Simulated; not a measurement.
# Sn2SeS: a closer look at a trial structure, part 2 of 3

Aim: for this structure of Sn2SeS, compute bands, density of states and charges, tighten the relaxation, test it by its phonons and get the carriers' masses.

DFT PBE, scalar-relativistic, plane waves, PAW. Earlier steps stand in the parts before.

### Step 3. Relaxing to 0.001 eV/Å, on the response runs' mesh and smearing

Contents of input.yaml:

```yaml
crystal:
  lattice:
    - [4.3413374, 0.0, 0.0]
    - [0.0, 4.1808532, 0.0]
    - [-2.0603583, 0.0, 5.9646572]
  atoms:
    - { symbol: Sn, position: [0.940901, 0.5, 0.001137] }
    - { symbol: Sn, position: [0.619918, 0.0, 0.488357] }
    - { symbol: Se, position: [0.06871, 0.5, 0.45846] }
    - { symbol: S, position: [0.370471, 0.0, 0.052047] }
basis:
  ecutwfc: 420
kpoints:
  mp_grid: { grid: [10, 10, 6] }
hamiltonian:
  xc: pbe
scf:
  occupations: { method: fixed }
output:
  forces: true
  stress: true
  eigenvalues: true
relax:
  adjacent_minimum: "off"
  f_tol: 0.001
  max_steps: 60
  cell: { stress_tol: 0.01 }
```

Command:

```sh
$ dft run input.yaml --threads 1 --pin off --max-ram 3072MiB --backend cpu --events-out ev --progress --plain --runs-dir out
```

Output:

```text
Warning: RAYON_NUM_THREADS=1 ignored (pool sized by the plan → 1); use --threads N
Engine: dft, x86_64-unknown-linux-gnu
Pseudopotentials: kind: paw
Pseudopotential: Sn, paw, valence charge 14, recommended cutoff 420 eV (normal), Sn.paw
Pseudopotential: Se, paw, valence charge 16, recommended cutoff 420 eV (normal), Se.paw
Pseudopotential: S, paw, valence charge 6, recommended cutoff 420 eV (normal), S.paw
Functional definition: PBE
  parameter kappa = 0.804
  parameter beta = 0.06672455060314922
  exchange = pbe_x(kappa = kappa, mu = beta*pi^2/3)
  correlation = pbe_c(beta = beta)
Crystal: 4 atoms, lattice volume = 108.261 Å³
Basis set: ecut = 420 eV, 2111 PW (Γ), exchange–correlation on 60×60×90 points (8 copies of the dense FFT grid, shifted against one another)
Bands: 30, of which v1, the nominal top of the filled ones, is band 25 counted from 1 (24 counted from 0)
Symmetry: 2 space group operations
Space group: Pm (ITA 6), of the structure as read, at distance tolerance 4.8e-5 Å
k-points: 192 of 600 (time reversal used)
Non-local potential: Sn, projectors of the file, l = 0: 2, l = 1: 2, l = 2: 2, l = 3: 2
Non-local potential: Se, projectors of the file, l = 0: 2, l = 1: 2, l = 2: 3, l = 3: 1
Non-local potential: S, projectors of the file, l = 0: 2, l = 1: 2, l = 2: 2
PAW form: soft (Blöchl's): semilocal exchange-correlation on the pseudo side does not see the compensation charge
PAW one-centre angular grid: Sn, 590 points (default); XC on 64 Gauss nodes
PAW one-centre angular grid: Se, 590 points (default); XC on 64 Gauss nodes
PAW one-centre angular grid: S, 110 points (default); XC on 64 Gauss nodes
Initial density: superposition of atomic densities (neutral atoms: chi_scale 0, normalization atom), corrected by the library's trained network
Initial wavefunctions: pseudopotential atomic-orbital guess
Functional: x = pbe(κ = 0.804, μ = 0.2195149727645171), c = pbe(β = 0.06672455060314922)
SCF iter   1: F=—  HF=-18421.283852 eV  |F-HF|=—  |Δ(HF+E_count)|=         —  Δρ=1.30e-3  dr2=2.53e-3  ethr=1.77e-3  ⟨swp⟩=5.0  Hψ=20908  notcnv=0  defer=534
preconditioner: auto → Resta (q_TF=auto, 2.399 Å⁻¹)  ε∞=2.9  [insulator: Δε(μ)=0.478 eV  Ē_g=16.359 eV  n_scr=26 (ndim 8)  ℏωp=22.6 eV  f_vac=0.000  ε∞_Penn≈2.9]
SCF iter   2: F=—  HF=-18421.282545 eV  |F-HF|=—  |Δ(HF+E_count)|=   1.31e-3  Δρ=6.95e-4  dr2=4.60e-4  ethr=5.06e-6  ⟨swp⟩=2.1  Hψ=12318  notcnv=0  defer=576
SCF iter   3: F=—  HF=-18421.282687 eV  |F-HF|=—  |Δ(HF+E_count)|=   1.43e-4  Δρ=3.11e-4  dr2=9.55e-5  ethr=9.20e-7  ⟨swp⟩=2.6  Hψ=10705  notcnv=0  defer=576
SCF iter   4: F=—  HF=-18421.282823 eV  |F-HF|=—  |Δ(HF+E_count)|=   1.36e-4  Δρ=7.05e-5  dr2=6.34e-6  ethr=1.91e-7  ⟨swp⟩=2.0  Hψ=7488  notcnv=0  defer=505
SCF iter   5: F=—  HF=-18421.282827 eV  |F-HF|=—  |Δ(HF+E_count)|=   3.60e-6  Δρ=2.24e-5  dr2=8.58e-7  ethr=1.27e-8  ⟨swp⟩=2.0  Hψ=10368  notcnv=0  defer=533
SCF iter   6: F=-18421.282827 eV  HF=-18421.282827 eV  |F-HF|=5.03e-8  |Δ(HF+E_count)|=   2.29e-8  Δρ=8.54e-6  dr2=8.98e-8  ethr=2.00e-10  ⟨swp⟩=9.6  Hψ=37618  notcnv=0
SCF 1 converged in 6 iterations: F = -18421.282827 eV  dr2 = 8.98e-8
relax step   1: F+E_penalty+E_count = -18421.28282683 eV  Δ(F+E_penalty+E_count) = +0.000e0 eV  max|allowed force component| = 4.766e-3 eV/Å  Δτ_max = 0.0000 Å  P = -0.001 GPa  Ω = 108.261 Å³  (6 SCF iters, dr2 threshold 1.00e-7 eV, accepted)
Crystal: 4 atoms, lattice volume = 108.247 Å³
Initial density: handed on by an earlier stage of this run
Initial wavefunctions: those handed on with the density
iter 1 solved again at ethr=7.78e-9 eV; its pass at ethr=3.10e-3 eV (dr2=3.89e-6 eV) is discarded
SCF iter   1: F=—  HF=-18421.282780 eV  |F-HF|=—  |Δ(HF+E_count)|=         —  Δρ=7.20e-5  dr2=3.95e-6  ethr=7.78e-9  ⟨swp⟩=2.1  Hψ=23644  notcnv=0  defer=194
preconditioner: auto → Resta (q_TF=auto, 2.399 Å⁻¹)  ε∞=2.9  [insulator: Δε(μ)=0.471 eV  Ē_g=16.362 eV  n_scr=26 (ndim 8)  ℏωp=22.6 eV  f_vac=0.000  ε∞_Penn≈2.9]
SCF iter   2: F=—  HF=-18421.282838 eV  |F-HF|=—  |Δ(HF+E_count)|=   5.81e-5  Δρ=3.32e-5  dr2=7.32e-7  ethr=7.78e-9  ⟨swp⟩=2.8  Hψ=9552  notcnv=0  defer=194
SCF iter   3: F=—  HF=-18421.282838 eV  |F-HF|=—  |Δ(HF+E_count)|=   5.11e-8  Δρ=7.21e-6  dr2=5.42e-8  ethr=1.46e-9  ⟨swp⟩=2.0  Hψ=10295  notcnv=0  defer=194
SCF iter   4: F=—  HF=-18421.282838 eV  |F-HF|=—  |Δ(HF+E_count)|=   1.66e-8  Δρ=2.12e-6  dr2=6.99e-9  ethr=1.08e-10  ⟨swp⟩=2.0  Hψ=10368  notcnv=0  defer=194
SCF iter   5: F=-18421.282838 eV  HF=-18421.282838 eV  |F-HF|=1.60e-10  |Δ(HF+E_count)|=  1.24e-10  Δρ=6.78e-7  dr2=6.04e-10  ethr=2.84e-12  ⟨swp⟩=9.1  Hψ=32107  notcnv=0
SCF 2 converged in 5 iterations: F = -18421.282838 eV  dr2 = 6.04e-10
relax step   2: F+E_penalty+E_count = -18421.28283812 eV  Δ(F+E_penalty+E_count) = -1.129e-5 eV  max|allowed force component| = 3.310e-3 eV/Å  Δτ_max = 0.0013 Å  P = -0.000 GPa  Ω = 108.247 Å³  energy of the carried Pulay correction = +2.298e-6 eV  (5 SCF iters, dr2 threshold 1.42e-9 eV, accepted)
Crystal: 4 atoms, lattice volume = 108.204 Å³
Basis set: ecut = 420 eV, 2107 PW (Γ), exchange–correlation on 60×60×90 points (8 copies of the dense FFT grid, shifted against one another)
iter 1 solved again at ethr=1.64e-8 eV; its pass at ethr=3.10e-3 eV (dr2=8.20e-6 eV) is discarded
SCF iter   1: F=—  HF=-18421.282796 eV  |F-HF|=—  |Δ(HF+E_count)|=         —  Δρ=1.13e-4  dr2=8.52e-6  ethr=1.64e-8  ⟨swp⟩=2.7  Hψ=24268  notcnv=0  defer=265
preconditioner: auto → Resta (q_TF=auto, 2.399 Å⁻¹)  ε∞=2.9  [insulator: Δε(μ)=0.470 eV  Ē_g=16.362 eV  n_scr=26 (ndim 8)  ℏωp=22.6 eV  f_vac=0.000  ε∞_Penn≈2.9]
SCF iter   2: F=—  HF=-18421.282853 eV  |F-HF|=—  |Δ(HF+E_count)|=   5.71e-5  Δρ=5.61e-5  dr2=2.20e-6  ethr=1.64e-8  ⟨swp⟩=2.0  Hψ=9199  notcnv=0  defer=192
SCF iter   3: F=—  HF=-18421.282854 eV  |F-HF|=—  |Δ(HF+E_count)|=   1.14e-6  Δρ=8.11e-6  dr2=8.17e-8  ethr=4.40e-9  ⟨swp⟩=2.0  Hψ=10368  notcnv=0  defer=192
SCF iter   4: F=—  HF=-18421.282854 eV  |F-HF|=—  |Δ(HF+E_count)|=   2.34e-8  Δρ=2.85e-6  dr2=1.54e-8  ethr=1.63e-10  ⟨swp⟩=3.0  Hψ=10383  notcnv=0  defer=192
SCF iter   5: F=—  HF=-18421.282854 eV  |F-HF|=—  |Δ(HF+E_count)|=   2.44e-9  Δρ=7.92e-7  dr2=7.58e-10  ethr=3.08e-11  ⟨swp⟩=3.0  Hψ=10380  notcnv=0  defer=192
SCF iter   6: F=-18421.282854 eV  HF=-18421.282854 eV  |F-HF|=8.00e-11  |Δ(HF+E_count)|=  5.09e-10  Δρ=2.97e-7  dr2=1.55e-10  ethr=1.37e-12  ⟨swp⟩=9.1  Hψ=31630  notcnv=0
SCF 3 converged in 6 iterations: F = -18421.282854 eV  dr2 = 1.55e-10
relax step   3: F+E_penalty+E_count = -18421.28285413 eV  Δ(F+E_penalty+E_count) = -1.601e-5 eV  max|allowed force component| = 2.462e-3 eV/Å  Δτ_max = 0.0021 Å  P = -0.003 GPa  Ω = 108.204 Å³  energy of the carried Pulay correction = +9.219e-6 eV  (6 SCF iters, dr2 threshold 6.85e-10 eV, accepted)
Crystal: 4 atoms, lattice volume = 108.149 Å³
iter 1 solved again at ethr=6.71e-9 eV; its pass at ethr=3.10e-3 eV (dr2=3.35e-6 eV) is discarded
SCF iter   1: F=—  HF=-18421.282808 eV  |F-HF|=—  |Δ(HF+E_count)|=         —  Δρ=6.36e-5  dr2=3.16e-6  ethr=6.71e-9  ⟨swp⟩=3.0  Hψ=25170  notcnv=0  defer=228
preconditioner: auto → Resta (q_TF=auto, 2.399 Å⁻¹)  ε∞=2.9  [insulator: Δε(μ)=0.470 eV  Ē_g=16.363 eV  n_scr=26 (ndim 8)  ℏωp=22.6 eV  f_vac=0.000  ε∞_Penn≈2.9]
SCF iter   2: F=—  HF=-18421.282866 eV  |F-HF|=—  |Δ(HF+E_count)|=   5.76e-5  Δρ=3.37e-5  dr2=8.66e-7  ethr=6.33e-9  ⟨swp⟩=1.5  Hψ=6515  notcnv=0  defer=225
SCF iter   3: F=—  HF=-18421.282866 eV  |F-HF|=—  |Δ(HF+E_count)|=   4.59e-8  Δρ=7.26e-6  dr2=7.67e-8  ethr=1.73e-9  ⟨swp⟩=2.5  Hψ=8739  notcnv=0  defer=227
SCF iter   4: F=—  HF=-18421.282866 eV  |F-HF|=—  |Δ(HF+E_count)|=   1.34e-9  Δρ=1.94e-6  dr2=4.73e-9  ethr=1.53e-10  ⟨swp⟩=2.0  Hψ=10368  notcnv=0  defer=227
SCF iter   5: F=—  HF=-18421.282866 eV  |F-HF|=—  |Δ(HF+E_count)|=   1.07e-9  Δρ=6.50e-7  dr2=4.99e-10  ethr=9.45e-12  ⟨swp⟩=2.0  Hψ=10368  notcnv=0  defer=227
SCF iter   6: F=-18421.282866 eV  HF=-18421.282866 eV  |F-HF|=2.55e-11  |Δ(HF+E_count)|=  2.84e-10  Δρ=2.02e-7  dr2=5.95e-11  ethr=1.00e-12  ⟨swp⟩=9.0  Hψ=31879  notcnv=0
SCF 4 converged in 6 iterations: F = -18421.282866 eV  dr2 = 5.95e-11
relax step   4: F+E_penalty+E_count = -18421.28286575 eV  Δ(F+E_penalty+E_count) = -1.162e-5 eV  max|allowed force component| = 2.999e-3 eV/Å  Δτ_max = 0.0017 Å  P = +0.009 GPa  Ω = 108.149 Å³  energy of the carried Pulay correction = +1.803e-5 eV  (6 SCF iters, dr2 threshold 3.79e-10 eV, accepted)
Crystal: 4 atoms, lattice volume = 108.134 Å³
iter 1 solved again at ethr=4.77e-9 eV; its pass at ethr=3.10e-3 eV (dr2=2.39e-6 eV) is discarded
SCF iter   1: F=—  HF=-18421.282813 eV  |F-HF|=—  |Δ(HF+E_count)|=         —  Δρ=5.21e-5  dr2=2.53e-6  ethr=4.77e-9  ⟨swp⟩=3.1  Hψ=24705  notcnv=0  defer=193
preconditioner: auto → Resta (q_TF=auto, 2.399 Å⁻¹)  ε∞=2.9  [insulator: Δε(μ)=0.469 eV  Ē_g=16.362 eV  n_scr=26 (ndim 8)  ℏωp=22.6 eV  f_vac=0.000  ε∞_Penn≈2.9]
SCF iter   2: F=—  HF=-18421.282870 eV  |F-HF|=—  |Δ(HF+E_count)|=   5.66e-5  Δρ=2.67e-5  dr2=6.21e-7  ethr=4.77e-9  ⟨swp⟩=2.1  Hψ=6557  notcnv=0  defer=193
SCF iter   3: F=—  HF=-18421.282869 eV  |F-HF|=—  |Δ(HF+E_count)|=   5.84e-8  Δρ=4.65e-6  dr2=2.85e-8  ethr=1.24e-9  ⟨swp⟩=2.1  Hψ=7264  notcnv=0  defer=193
SCF iter   4: F=—  HF=-18421.282869 eV  |F-HF|=—  |Δ(HF+E_count)|=   3.59e-9  Δρ=1.48e-6  dr2=3.18e-9  ethr=5.70e-11  ⟨swp⟩=2.0  Hψ=10368  notcnv=0  defer=193
SCF iter   5: F=-18421.282869 eV  HF=-18421.282869 eV  |F-HF|=7.28e-11  |Δ(HF+E_count)|=  1.75e-10  Δρ=4.34e-7  dr2=2.22e-10  ethr=1.45e-12  ⟨swp⟩=9.0  Hψ=32096  notcnv=0
SCF 5 converged in 5 iterations: F = -18421.282869 eV  dr2 = 2.22e-10
relax step   5: F+E_penalty+E_count = -18421.28286948 eV  Δ(F+E_penalty+E_count) = -3.729e-6 eV  max|allowed force component| = 2.757e-3 eV/Å  Δτ_max = 0.0011 Å  P = -0.005 GPa  Ω = 108.134 Å³  energy of the carried Pulay correction = +2.032e-5 eV  (5 SCF iters, dr2 threshold 7.26e-10 eV, accepted)
Crystal: 4 atoms, lattice volume = 108.163 Å³
iter 1 solved again at ethr=1.17e-8 eV; its pass at ethr=3.10e-3 eV (dr2=5.83e-6 eV) is discarded
SCF iter   1: F=—  HF=-18421.282815 eV  |F-HF|=—  |Δ(HF+E_count)|=         —  Δρ=7.98e-5  dr2=5.72e-6  ethr=1.17e-8  ⟨swp⟩=3.0  Hψ=25265  notcnv=0  defer=389
preconditioner: auto → Resta (q_TF=auto, 2.399 Å⁻¹)  ε∞=2.9  [insulator: Δε(μ)=0.472 eV  Ē_g=16.363 eV  n_scr=26 (ndim 8)  ℏωp=22.6 eV  f_vac=0.000  ε∞_Penn≈2.9]
SCF iter   2: F=—  HF=-18421.282868 eV  |F-HF|=—  |Δ(HF+E_count)|=   5.34e-5  Δρ=3.55e-5  dr2=9.04e-7  ethr=1.14e-8  ⟨swp⟩=2.5  Hψ=9271  notcnv=0  defer=192
SCF iter   3: F=—  HF=-18421.282867 eV  |F-HF|=—  |Δ(HF+E_count)|=   1.01e-6  Δρ=9.66e-6  dr2=8.31e-8  ethr=1.81e-9  ⟨swp⟩=3.0  Hψ=10357  notcnv=0  defer=192
SCF iter   4: F=—  HF=-18421.282867 eV  |F-HF|=—  |Δ(HF+E_count)|=   3.00e-8  Δρ=2.19e-6  dr2=7.01e-9  ethr=1.66e-10  ⟨swp⟩=2.0  Hψ=10368  notcnv=0  defer=192
SCF iter   5: F=-18421.282867 eV  HF=-18421.282867 eV  |F-HF|=1.49e-10  |Δ(HF+E_count)|=  5.86e-10  Δρ=7.24e-7  dr2=6.80e-10  ethr=2.02e-12  ⟨swp⟩=9.5  Hψ=32352  notcnv=0
SCF 6 converged in 5 iterations: F = -18421.282867 eV  dr2 = 6.80e-10
relax step   6: F+E_penalty+E_count = -18421.28286727 eV  Δ(F+E_penalty+E_count) = +2.210e-6 eV  max|allowed force component| = 9.588e-4 eV/Å  Δτ_max = 0.0021 Å  P = -0.005 GPa  Ω = 108.163 Å³  energy of the carried Pulay correction = +1.567e-5 eV  (5 SCF iters, dr2 threshold 1.01e-9 eV, accepted)
Crystal: 4 atoms, lattice volume = 108.141 Å³
Basis set: ecut = 420 eV, 2103 PW (Γ), exchange–correlation on 60×60×90 points (8 copies of the dense FFT grid, shifted against one another)
iter 1 solved again at ethr=1.86e-9 eV; its pass at ethr=3.10e-3 eV (dr2=9.30e-7 eV) is discarded
SCF iter   1: F=—  HF=-18421.282817 eV  |F-HF|=—  |Δ(HF+E_count)|=         —  Δρ=3.09e-5  dr2=8.81e-7  ethr=1.86e-9  ⟨swp⟩=2.6  Hψ=24211  notcnv=0  defer=192
SCF iter   2: F=—  HF=-18421.282872 eV  |F-HF|=—  |Δ(HF+E_count)|=   5.56e-5  Δρ=1.35e-5  dr2=1.40e-7  ethr=1.76e-9  ⟨swp⟩=2.9  Hψ=10001  notcnv=0  defer=192
SCF iter   3: F=—  HF=-18421.282872 eV  |F-HF|=—  |Δ(HF+E_count)|=   2.20e-8  Δρ=3.16e-6  dr2=1.29e-8  ethr=2.80e-10  ⟨swp⟩=2.0  Hψ=10368  notcnv=0  defer=192
SCF iter   4: F=—  HF=-18421.282872 eV  |F-HF|=—  |Δ(HF+E_count)|=   2.84e-9  Δρ=1.24e-6  dr2=2.07e-9  ethr=2.58e-11  ⟨swp⟩=2.0  Hψ=10368  notcnv=0  defer=192
SCF iter   5: F=-18421.282872 eV  HF=-18421.282872 eV  |F-HF|=2.55e-11  |Δ(HF+E_count)|=  7.28e-11  Δρ=3.17e-7  dr2=9.64e-11  ethr=1.00e-12  ⟨swp⟩=8.5  Hψ=31273  notcnv=0
SCF 7 converged in 5 iterations: F = -18421.282872 eV  dr2 = 9.64e-11
relax step   7: F+E_penalty+E_count = -18421.28287219 eV  Δ(F+E_penalty+E_count) = -4.921e-6 eV  max|allowed force component| = 6.375e-4 eV/Å  Δτ_max = 0.0006 Å  P = +0.000 GPa  Ω = 108.141 Å³  energy of the carried Pulay correction = +1.922e-5 eV  (5 SCF iters, dr2 threshold 3.97e-10 eV, accepted)
Initial wavefunctions: pseudopotential atomic-orbital guess (no wavefunctions were taken with the density)
iter 1 solved again at ethr=2.02e-7 eV; its pass at ethr=3.10e-3 eV (dr2=1.01e-4 eV) is discarded
SCF iter   1: F=—  HF=-18421.282798 eV  |F-HF|=—  |Δ(HF+E_count)|=         —  Δρ=1.51e-6  dr2=1.16e-9  ethr=2.02e-7  ⟨swp⟩=3.1  Hψ=35603  notcnv=0  defer=576
eigensolver tolerance schedule: the retry pair's looser diagonalisation over-reported the residual by 87111.58 of it (diagonalisation noise at an unbounded share of the residual, at the tolerance the schedule requests for it); recorded, not acted on — ethr = c·dr2/N_el stays at c = 1.0e-1
preconditioner: auto → Resta (q_TF=auto, 2.399 Å⁻¹)  ε∞=2.9  [insulator: Δε(μ)=0.472 eV  Ē_g=16.364 eV  n_scr=26 (ndim 8)  ℏωp=22.6 eV  f_vac=0.000  ε∞_Penn≈2.9]
SCF iter   2: F=—  HF=-18421.282853 eV  |F-HF|=—  |Δ(HF+E_count)|=   5.45e-5  Δρ=9.57e-7  dr2=4.96e-10  ethr=2.31e-12  ⟨swp⟩=4.0  Hψ=15595  notcnv=0  defer=532
SCF iter   3: F=—  HF=-18421.282853 eV  |F-HF|=—  |Δ(HF+E_count)|=  6.55e-11  Δρ=6.20e-7  dr2=1.56e-10  ethr=1.00e-12  ⟨swp⟩=3.0  Hψ=10512  notcnv=0  defer=532
SCF iter   4: F=—  HF=-18421.282853 eV  |F-HF|=—  |Δ(HF+E_count)|=  9.09e-11  Δρ=1.01e-7  dr2=8.37e-12  ethr=1.00e-12  ⟨swp⟩=2.1  Hψ=9423  notcnv=0  defer=532
SCF iter   5: F=—  HF=-18421.282853 eV  |F-HF|=—  |Δ(HF+E_count)|=    0.00e0  Δρ=5.49e-8  dr2=3.41e-12  ethr=1.00e-12  ⟨swp⟩=1.0  Hψ=5568  notcnv=0  defer=532
SCF iter   6: F=-18421.282853 eV  HF=-18421.282853 eV  |F-HF|=7.28e-12  |Δ(HF+E_count)|=    0.00e0  Δρ=3.03e-8  dr2=6.90e-13  ethr=1.00e-12  ⟨swp⟩=11.2  Hψ=33728  notcnv=0
SCF 8 converged in 6 iterations: F = -18421.282853 eV  dr2 = 6.90e-13
relax step   8: F+E_penalty+E_count = -18421.28285284 eV  Δ(F+E_penalty+E_count) = +1.935e-5 eV  max|allowed force component| = 6.435e-4 eV/Å  Δτ_max = 0.0000 Å  P = +0.000 GPa  Ω = 108.141 Å³  stress off target by 9.43e-4 GPa  SCF on the basis re-selected at this cell (its energy is not comparable with the rows above)  (6 SCF iters)
basis re-selected at this cell: Δ(F+E_penalty+E_count) = +1.935e-5 eV, ΔP = -0.000 GPa vs the last step (what re-selecting the basis moved, of the pressure what is left beyond the Pulay correction that the steps carried, after the strain that the cell walked since its last selection, with what the two solves' SCF thresholds leave and, on support functions, any second-order correction that the steps lacked; it is no measure of the basis error at this ecutwfc). This SCF's stress stands 9.43e-4 GPa from its target on what of the cell is left free (relax.cell.stress_tol is 1.00e-2 GPa) and its largest allowed force component is 6.43e-4 eV/Å (relax.f_tol is 1.00e-3 eV/Å): within both
SCF converged after 6 iterations
Free energy (F): -18421.282853 eV
Harris-Foulkes:  -18421.282853 eV  (|F-HF|=7.28e-12)
Internal energy: -18421.282853 eV  (E = F + TS)
E sigma→0 (E₀):  -18421.282853 eV
Fermi energy:    7.878353 eV
--- Per-component energies (eV) ---
  E_band       = -610.734377
  E_kinetic    = 594.122039
  E_local      = -4793.670214  (includes V_loc(G=0)·N_el)
  E_nonlocal   = -632.777581
  E_hartree    = 2543.102577
  E_xc         = -967.012749
  E_vxc        = -377.639727  (∫ρ·V_xc dr)
  E_paw        = -10778.353870  (= ΣΔE_a)
  E_vpaw       = -486.973493  (= ΣTr[D̂ρ^β])
  E_aug_tail   = -0.000578  (compensation charges beyond the density's cutoff)
  E_ewald      = -4386.692476
  E_smearing   = -0.000000  (= −TS)
  E_closure    = 0.000000  (closes the sum)
  Σ components = -18421.282853   (vs F -18421.282853, Δ=0.00e0)
--- Forces (eV/Å), atoms counted from 1 ---
  atom   1  Sn    -0.00010657    -0.00000000     0.00013366
  atom   2  Sn     0.00011435    -0.00000000     0.00042029
  atom   3  Se    -0.00045391     0.00000000     0.00008958
  atom   4  S      0.00044592     0.00000000    -0.00064344
  max |Σ_I F_I| component: 2.10e-7 eV/Å
--- Stress (GPa, compression-positive) ---
       -0.000096      -0.000000       0.000524
       -0.000000       0.000943      -0.000000
        0.000524      -0.000000      -0.000319
  P = ⅓ Tr σ = 0.0002 GPa (0.002 kbar)
--- Band table (eV; the first three rows and the last of 192) ---
  k-point 0: bands = ["-39.4072", "-39.4055", "-39.3965", "-39.3801", "-39.3790", "-13.5004", "-13.4888", "-13.4733", "-13.4527", "-13.4461", "-13.4352", "-13.4306", "-13.4075", "-13.3800", "-13.3788", "-5.6796", "-4.2241", "1.8051", "2.6351", "3.1331", "4.4959", "4.7935", "5.6700", "6.1003", "7.2880", "10.7192", "11.5850", "12.3579", "12.4806", "12.7641"]
  k-point 1: bands = ["-39.4072", "-39.4055", "-39.3965", "-39.3801", "-39.3790", "-13.5000", "-13.4890", "-13.4736", "-13.4509", "-13.4459", "-13.4357", "-13.4308", "-13.4070", "-13.3803", "-13.3797", "-5.6374", "-4.2909", "1.4087", "2.8765", "3.5815", "4.5523", "4.7078", "5.8120", "6.0149", "7.2656", "10.6424", "11.1518", "11.8325", "12.0095", "13.0256"]
  k-point 2: bands = ["-39.4072", "-39.4055", "-39.3965", "-39.3801", "-39.3790", "-13.4993", "-13.4892", "-13.4742", "-13.4469", "-13.4454", "-13.4370", "-13.4317", "-13.4061", "-13.3833", "-13.3791", "-5.5386", "-4.4387", "1.0181", "2.9383", "4.4392", "4.6882", "4.8171", "5.8220", "6.0714", "7.2309", "9.3922", "10.7502", "11.6227", "11.9565", "12.8137"]
  k-point 191: bands = ["-39.4071", "-39.4056", "-39.3965", "-39.3801", "-39.3789", "-13.5097", "-13.4799", "-13.4665", "-13.4565", "-13.4513", "-13.4340", "-13.4201", "-13.3971", "-13.3883", "-13.3797", "-4.4418", "-4.3293", "1.0531", "1.7028", "2.9998", "3.5897", "4.0691", "4.3733", "6.1465", "6.3783", "9.7402", "10.9465", "12.2890", "12.5162", "13.8584"]
--- Relaxed structure (7 steps of the walk, 7 accepted, 1 SCFs on fresh bases) ---
  F+E_penalty+E_count = -18421.28285284 eV   max|allowed force component| = 6.435e-4 eV/Å   (the final SCF, on the basis selected at the relaxed cell)
  cell:  # Å, volume = 108.1411 Å³
    - [4.336701920852828, -1.398549752212049e-19, -0.00015634616893475296]
    - [-1.3468502141517387e-19, 4.1820663348245155, -2.693700428304427e-19]
    - [-2.0583731521436914, -3.1792567212703684e-19, 5.962736030008744]
  atoms:
    - { symbol: Sn, position: [0.9408320234459968, 0.5, 0.0010809149421545706] }
    - { symbol: Sn, position: [0.6184086706183322, 2.961117289495375e-33, 0.4883938938297314] }
    - { symbol: Se, position: [0.06971340904159914, 0.5, 0.45865114250020234] }
    - { symbol: S, position: [0.3710458968940718, -5.1360639571608044e-33, 0.051875048727911675] }
```


Relaxation path:

| step | E - E(step 1) (eV/cell) | largest force component (eV/Å) | pressure (GPa) | volume (Å³) |
| --- | --- | --- | --- | --- |
| 1 | 0.0000 | 0.0048 | 0.00 | 108.26 |
| 2 | 0.0000 | 0.0033 | 0.00 | 108.25 |
| 3 | 0.0000 | 0.0025 | 0.00 | 108.20 |
| 4 | 0.0000 | 0.0030 | 0.01 | 108.15 |
| 5 | 0.0000 | 0.0028 | -0.01 | 108.13 |
| 6 | 0.0000 | 0.0010 | 0.00 | 108.16 |
| 7 | 0.0000 | 0.0006 | 0.00 | 108.14 |
| 8 | 0.0000 | 0.0006 | 0.00 | 108.14 |

Step 1 is the start. Step 8 repeats the geometry before it on a plane-wave basis chosen anew for that cell, so its energy need not be comparable with the rows above.

|  | before | after | change |
| --- | --- | --- | --- |
| a (Å) | 4.341 | 4.337 | -0.1 % |
| b (Å) | 4.181 | 4.182 | 0.0 % |
| c (Å) | 6.310 | 6.308 | 0.0 % |
| volume (Å³/atom) | 27.07 | 27.04 | -0.1 % |
| shortest distance (Å) | 2.609 | 2.609 | 0.0 % |
| space group (0.01 Å) | Pm | Pm | same |

Forces and stress were held to the start's 2 operations: a distortion of lower symmetry was not tested.

(Continued in part 3 of 3.)

Cost: 8 of the runs behind this (2 unconverged or failed) lasted 28 s to 27 min of wall time each (median 1.7 min), on one thread of Intel Xeon 6975P-C (Granite Rapids). Among them: PBE single point, 2.1 min; PBE cell relaxation (2 runs), 56 s to 3.6 min each. This isn't a like-for-like benchmark. The hosts were shared, and the program was a development build.
